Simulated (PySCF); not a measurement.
**AtF3: singlet, from a trigonal planar start**

The task is one start of a wider search on AtF3: the singlet, built as trigonal planar. It is relaxed, tested by its Hessian and followed downhill if it is a saddle.

Program: PySCF 2.14.0. Level of theory: PBE0, basis At def2-TZVP with ECP60, F def2-TZVP, scalar-relativistic core potentials, no spin–orbit coupling, density fitting. These are calculated values, not measurements.

## Step 1: The system as given

4 atoms, charge 0, spin multiplicity 1.

Bond lengths: At1–F2 2.110 Å, At1–F3 2.110 Å, At1–F4 2.110 Å. Angles: F2–At1–F3 120.0°, F2–At1–F4 120.0°, F3–At1–F4 120.0°.

```xyz
4
charge 0 multiplicity 1
At    0.0000    0.0000    0.0000
F     2.1100    0.0000    0.0000
F    -1.0550    1.8273    0.0000
F    -1.0550   -1.8273    0.0000
```

## Step 2: Relaxing the singlet from the trigonal planar start

The steps below are one call of a driver around PySCF. For each, scf.py gives the equivalent set-up of the SCF; relaxations use the driver's own optimiser. Before each start the driver seeks the lowest SCF state from one or more starting densities and follows internal instabilities, so scf.py alone need not reach the same state.

The program finds D3h symmetry in the start, which this walk keeps. Threshold on the gradient: 0.0003 Eh/bohr, with a further test on the energy change.

Contents of scf.py:

```python
from pyscf import gto, scf, dft
mol = gto.M(atom='''
At    -0.000000    -0.000000    -0.000000
F      2.109992     0.000007    -0.000000
F     -1.055002     1.827303    -0.000000
F     -1.054990    -1.827310     0.000000''',
    basis={'At': 'def2-TZVP', 'F': 'def2-TZVP'},
    ecp={'At': 'def2-TZVP'},
    charge=0, spin=0)
mf = dft.RKS(mol, xc='PBE0')
mf.grids.atom_grid = (50, 194)
aux = {'At': 'def2-universal-JKFIT', 'F': 'def2-universal-JKFIT'}
mf = mf.density_fit(auxbasis=aux)
mf.kernel()
```

Energy and gradient, step by step:

```tsv
step	energy (Eh)	change (kJ/mol)	largest symmetric gradient (Eh/bohr)
0	-561.792906	0.00	0.02943
1	-561.800177	-19.09	0.00160
2	-561.800193	-19.13	0.00035
3	-561.800194	-19.14	0.00000
```

The walk needed 7.6 s of wall time on 4 threads, shared host.

It settles in D3h symmetry, 19.1 kJ/mol below the start, after 3 steps: At–F 2.028 Å (×3); F–At–F 120.0° (×3).

## Step 3: Frequencies

The point is checked on the finer grid, and tightened if its gradient asks for it. The Hessian and the dipole derivatives come from central differences of analytic gradients, with steps of 0.01 bohr.

Changes to scf.py since step 2:

```diff
@@ -3,4 +3,4 @@
-At    -0.000000    -0.000000    -0.000000
-F      2.109992     0.000007    -0.000000
-F     -1.055002     1.827303    -0.000000
-F     -1.054990    -1.827310     0.000000''',
+At    -0.000000     0.000000     0.000000
+F      2.027756     0.000007     0.000000
+F     -1.013884     1.756085    -0.000000
+F     -1.013873    -1.756092     0.000000''',
@@ -11 +11 @@
-mf.grids.atom_grid = (50, 194)
+mf.grids.atom_grid = (75, 302)
```

The driver hands on the density of the step before, so the log starts near convergence.

SCF at the final geometry:

```text
init E= -561.800312112675
  HOMO = -0.310344297723269  LUMO = -0.120885392034102  gap/eV = 5.15544
cycle= 1 E= -561.800312111215  delta_E= 1.46e-09  |g|= 0.000105  |ddm|= 9.37e-05
  HOMO = -0.310344118394074  LUMO = -0.120886942257198  gap/eV = 5.15539
cycle= 2 E= -561.800312103155  delta_E= 8.06e-09  |g|= 0.000246  |ddm|= 0.000221
  HOMO = -0.310344149413023  LUMO = -0.120885287233985  gap/eV = 5.15544
cycle= 3 E= -561.800312113  delta_E= -9.85e-09  |g|= 9.65e-07  |ddm|= 0.000155
  HOMO = -0.310344177107957  LUMO = -0.120885314229074  gap/eV = 5.15544
cycle= 4 E= -561.800312112999  delta_E= 6.82e-13  |g|= 1.9e-07  |ddm|= 5.48e-07
  HOMO = -0.310344195130178  LUMO = -0.120885328526365  gap/eV = 5.15544
Extra cycle  E= -561.800312113  delta_E= -1.25e-12  |g|= 3.39e-07  |ddm|= 4.06e-07
converged SCF energy = -561.800312113
```

The whole step took 22 s.

Geometry: D3h; At–F 2.028 Å (×3); F–At–F 120.0° (×3).

Modes, for the most abundant isotopes:

```tsv
symmetry	ω (cm⁻¹)	IR (km/mol)
e'	85	1.8
a2''	224	26.4
e'	548	319
a1'	570	0.0
```

Every mode is real; the point is a minimum.

Constants and moments:

* Dipole moment: 0.00 D
* Highest occupied level: -8.44 eV
* Lowest empty level: -3.29 eV
* Rotational constants: 0.1439, 0.1439, 0.07193 cm⁻¹
* Zero-point energy: 12.3 kJ/mol
* Principal polarisabilities: 25.3, 43.3, 43.3 bohr³
* Atomisation energy without zero-point energy: 769 kJ/mol
* Principal traceless quadrupole moments about the centre of mass: -3.63, -3.63, 7.25 D Å
* Entropy at 298.15 K and 1 bar: 320.7 J/(mol K)
* Heat capacity Cp at 298.15 K: 71.4 J/(mol K)
* Enthalpy at 298.15 K above 0 K: 16.77 kJ/mol
* Rotational symmetry number: 6

Charges (e) and bond orders:

```tsv
atom	Mulliken	Löwdin	polar tensor	Mayer order to At1
At1	1.26	1.19	1.88	–
F2,3,4	-0.42	-0.40	-0.63	0.82
```

Outer orbital energies (eV). occupied: -12.95, -12.12, -12.12, -12.05, -12.05, -12.00, -10.69, -8.44; empty: -3.29, -3.29, 3.64, 4.19.

Mulliken populations on At1 (outside its core potential): s 4.03, p 9.22, d 10.32, f 0.17.

## Step 4: Results

```
                                 quantity                                     value
                                  minimum                              singlet, D3h
                                 geometry     At–F 2.028 Å (×3); F–At–F 120.0° (×3)
                       wavenumbers (cm⁻¹)  85 (e'), 224 (a2''), 548 (e'), 570 (a1')
                            dipole moment                                    0.00 D
     highest occupied, lowest empty level                           -8.44, -3.29 eV
               polar-tensor charge of At1                                   +1.88 e
                        zero-point energy                               12.3 kJ/mol
                      entropy at 298.15 K                           320.7 J/(mol K)
atomisation energy (no zero-point energy)                                769 kJ/mol
```

The molecule stays D3h, as typed, and the end point is a minimum. The strongest infrared band lies at 548 cm⁻¹ (e', stretch). At1 has a polar-tensor charge of +1.9 e (a dipole derivative, not a static charge), yet symmetry cancels the bond dipoles. Other starts or spin states, not run here, may lie lower. Modes under about 90 cm⁻¹ are uncertain by tens of cm⁻¹. Spin–orbit coupling, left out here, can matter for elements this heavy.

The search up to here took 30 s.
